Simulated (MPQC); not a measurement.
# HF/3-21G run of KCl (SMILES [Cl][K])

Aim: the vertical ionisation energy of KCl at HF/3-21G, from 2 runs. 

The results are computed with MPQC 2.3.1.

15 further runs of the same task are left out: 6 that didn't finish, 9 set aside as unsound or not needed. Runs told in other sessions of the task aren't counted.

**1. Starting point**

KCl has 2 atoms, charge 0, and is taken as a singlet. As SMILES, `[Cl][K]`. The coordinates come from a PBE0-D4/def2-TZVP relaxation.

Bond lengths: Cl1–K2 2.684 Å.

**2. The energy at HF/3-21G**

mol.in reads:

```
% ClK
molecule<Molecule>: (
   symmetry = c1
   unit = angstrom
   { atoms geometry } = {
      Cl [ 1.142550    -0.405560     0.575750 ]
      K  [ -1.142550     0.405560    -0.575750 ]
   }
)
basis<GaussianBasisSet>: (
   name = "3-21G"
   molecule = $:molecule
   basisdir = "."
   puream = yes
)
mpqc: (
   checkpoint = no
   savestate = no
   restart = no
   do_energy = yes
   do_gradient = no
   optimize = no
   mole<CLHF>: (
      molecule = $:molecule
      basis = $:basis
      total_charge = 0
      memory = 1000000000
      print_evals = yes
      maxiter = 120
      value_accuracy = 1e-08
      guess_wavefunction<CLHF>: (
         molecule = $:molecule
         total_charge = 0
         memory = 1000000000
         value_accuracy = 1e-3
         basis<GaussianBasisSet>: (
            name = "STO-3G"
            molecule = $:molecule
         )
      )
   )
)
```

The basis set 3-21G is read from a file made from the Basis Set Exchange's data (not shown).

The run is started by

```console
$ mpqc mol.in > mol.out
```

Log:

```text
MPQC: Massively Parallel Quantum Chemistry
[...]
      CLSCF::init: total charge = 0
[...]
      nbasis = 22
[...]
      iter     1 energy = -1047.1338776764 delta = 5.54372e-01
[...]
  LUMO is    19   A =  -0.017635
  total scf energy = -1053.5396175218
Value of the MolecularEnergy: -1053.5396175218
[...]
      symmetry = c1
[...]
```

Run time: 0.26 s. Hardware: 1 thread of Arm Neoverse N1, shared host.

**3. The doublet cation, same level**

job.in reads:

```
% ClK
molecule<Molecule>: (
  symmetry = c1
  unit = bohr
  { atoms geometry } = {
    Cl [ 2.15910658 -0.76639733 1.08800982 ]
    K  [ -2.15910658 0.76639733 -1.08800982 ]
  }
)
basis<GaussianBasisSet>: (
  name = "3-21G"
  molecule = $:molecule
  basisdir = "."
  puream = yes
)
mpqc: (
  checkpoint = no
  savestate = no
  restart = no
  do_energy = yes
  do_gradient = no
  optimize = no
  mole<UHF>: (
    molecule = $:molecule
    basis = $:basis
    total_charge = 1
    multiplicity = 2
    memory = 1000000000
    print_evals = yes
    maxiter = 120
    value_accuracy = 1e-08
    guess_wavefunction<HSOSHF>: (
      molecule = $:molecule
      total_charge = 1
      multiplicity = 2
      memory = 1000000000
      value_accuracy = 1e-3
      basis<GaussianBasisSet>: (
        name = "STO-3G"
        molecule = $:molecule
      )
      guess_wavefunction<ExtendedHuckelWfn>: (
        molecule = $:molecule
        total_charge = 1
        multiplicity = 2
        basis<GaussianBasisSet>: (
          name = "STO-3G"
          molecule = $:molecule
        )
      )
    )
  )
)
```

The basis set 3-21G is read from a file made from the Basis Set Exchange's data (not shown).

The run is started by

```console
$ mpqc -o job.out job.in
```

Log:

```text
MPQC: Massively Parallel Quantum Chemistry
                                   Version 2.3.1

  Using IntegralV3 by default for molecular integrals evaluation

      HSOSSCF::init: total charge = 1

      docc = [ 17 ]
      socc = [ 1 ]

  USCF::init: total charge = 1

  alpha = [ 18 ]
  beta  = [ 17 ]

  Molecular formula ClK

  The following keywords in "job.in" were ignored:
    mpqc:mole:guess_wavefunction:guess_wavefunction:multiplicity

  MPQC options:
    matrixkit     = <ReplSCMatrixKit>
    restart       = no
    checkpoint    = no
    savestate     = no
    do_energy     = yes
    do_gradient   = no
    optimize      = no
    write_pdb     = no
    print_mole    = yes
    print_timings = yes

  SCF::compute: energy accuracy = 1.0000000e-08

  nuclear repulsion energy =   63.6751665984

  Projecting guess wavefunction into the present basis set

      SCF::compute: energy accuracy = 1.0000000e-03

      nuclear repulsion energy =   63.6751665984

      Using symmetric orthogonalization.
      n(basis):            22
      Maximum orthogonalization residual = 1.73971
      Minimum orthogonalization residual = 0.357552
      Using symmetric orthogonalization.
      n(basis):            22
      Maximum orthogonalization residual = 1.73971
      Minimum orthogonalization residual = 0.357552
      Using guess wavefunction as starting vector
          docc = [ 17]
          socc = [ 1]

      Beginning iterations.  Basis is STO-3G.
      iter     1 energy = -994.0625724843 delta = 5.06947e-01
      iter     2 energy = -1047.1164898724 delta = 3.05986e-01
      iter     3 energy = -1047.5409781982 delta = 8.21118e-02
      iter     4 energy = -1047.5566927185 delta = 1.47557e-02
      iter     5 energy = -1047.5583968901 delta = 5.10441e-03
      iter     6 energy = -1047.5585485930 delta = 1.59360e-03

      HOMO is    18   A =  -0.440842
      LUMO is    19   A =  -0.033486

      total scf energy = -1047.5585485930

      Projecting the guess density.

        The number of electrons in the guess density = 35
        Using symmetric orthogonalization.
        n(basis):            30
        Maximum orthogonalization residual = 2.79125
        Minimum orthogonalization residual = 0.0770844
        The number of electrons in the projected density = 34.8765

      Projecting the guess density.

        The number of electrons in the guess density = 35
        The number of electrons in the projected density = 34.8765

  Beginning iterations.  Basis is 3-21G.
  iter     1 energy = -1053.1329430804 delta = 3.99972e-01
  iter     2 energy = -1053.2624165207 delta = 3.22613e-02
  iter     3 energy = -1053.2691900718 delta = 1.02670e-02
  iter     4 energy = -1053.2700127190 delta = 3.91229e-03
  iter     5 energy = -1053.2700555031 delta = 6.46592e-04
  iter     6 energy = -1053.2700618801 delta = 1.62332e-04
  iter     7 energy = -1053.2700626684 delta = 5.63587e-05
  iter     8 energy = -1053.2700625790 delta = 2.36038e-05
  iter     9 energy = -1053.2700625986 delta = 7.78839e-06
  iter    10 energy = -1053.2700625762 delta = 2.57475e-06
  iter    11 energy = -1053.2701188395 delta = 8.06919e-07
  iter    12 energy = -1053.2701188394 delta = 2.33853e-07
  iter    13 energy = -1053.2701188401 delta = 9.47795e-08
  iter    14 energy = -1053.2701188400 delta = 3.03853e-08
  iter    15 energy = -1053.2701188400 delta = 1.46202e-08
  iter    16 energy = -1053.2701189293 delta = 3.23481e-05
  iter    17 energy = -1053.2701189291 delta = 4.36882e-06
  iter    18 energy = -1053.2701189332 delta = 1.49805e-06
  iter    19 energy = -1053.2701189368 delta = 7.60127e-07
  iter    20 energy = -1053.2701189463 delta = 2.30843e-07
  iter    21 energy = -1053.2701188839 delta = 9.13773e-08
  iter    22 energy = -1053.2701188839 delta = 2.39824e-08
  iter    23 energy = -1053.2701188840 delta = 1.14897e-08

  <S^2>exact = 0.750000
  <S^2>      = 0.750444

  total scf energy = -1053.2701188840
Value of the MolecularEnergy: -1053.2701188840

  Function Parameters:
    value_accuracy    = 5.618871e-09 (1.000000e-08) (computed)
    gradient_accuracy = 0.000000e+00 (1.000000e-06)
    hessian_accuracy  = 0.000000e+00 (1.000000e-04)

  Molecule:
    Molecular formula: ClK
    molecule<Molecule>: (
      symmetry = c1
      unit = "bohr"
      {  n atoms                        geometry                     }={
         1    Cl [    2.1591065800    -0.7663973300     1.0880098200]
         2     K [   -2.1591065800     0.7663973300    -1.0880098200]
      }
    )
    Atomic Masses:
       34.96885   38.96371

  Electronic basis:
    GaussianBasisSet:
      nbasis = 30
      nshell = 16
      nprim  = 36
      name = "3-21G"
  SCF Parameters:
    maxiter = 120
    density_reset_frequency = 10
    level_shift = 0.250000

  UnrestrictedSCF Parameters:
    charge = 1
    nalpha = 18
    nbeta = 17
    alpha = [ 18 ]
    beta  = [ 17 ]

                          CPU Wall
mpqc:                    0.27 0.27
  calc:                  0.25 0.25
    vector:              0.25 0.25
      density:           0.00 0.00
      evals:             0.01 0.01
      extrap:            0.01 0.01
      fock:              0.19 0.19
      vector:            0.02 0.02
        density:         0.00 0.00
        evals:           0.00 0.00
        extrap:          0.00 0.00
        fock:            0.01 0.01
  input:                 0.02 0.02
```

Wall time 0.34 s (1 thread of Arm Neoverse N1, shared host).

**4. What came out**

At HF/3-21G:

```
                                          quantity           value
                         singlet KCl: total energy  -1053.53962 Eh
                          singlet KCl: HOMO energy        -8.59 eV
                          singlet KCl: LUMO energy        -0.48 eV
                        singlet KCl: HOMO–LUMO gap         8.11 eV
                      doublet cation: total energy  -1053.27012 Eh
                              doublet cation: ⟨S²⟩           0.750
vertical ionisation energy (to the doublet cation)        7.333 eV
```

In words: The vertical ionisation energy comes to 7.33 eV (708 kJ/mol). −ε(HOMO) before ionisation, 8.59 eV, is 1.26 eV above this ionisation energy.
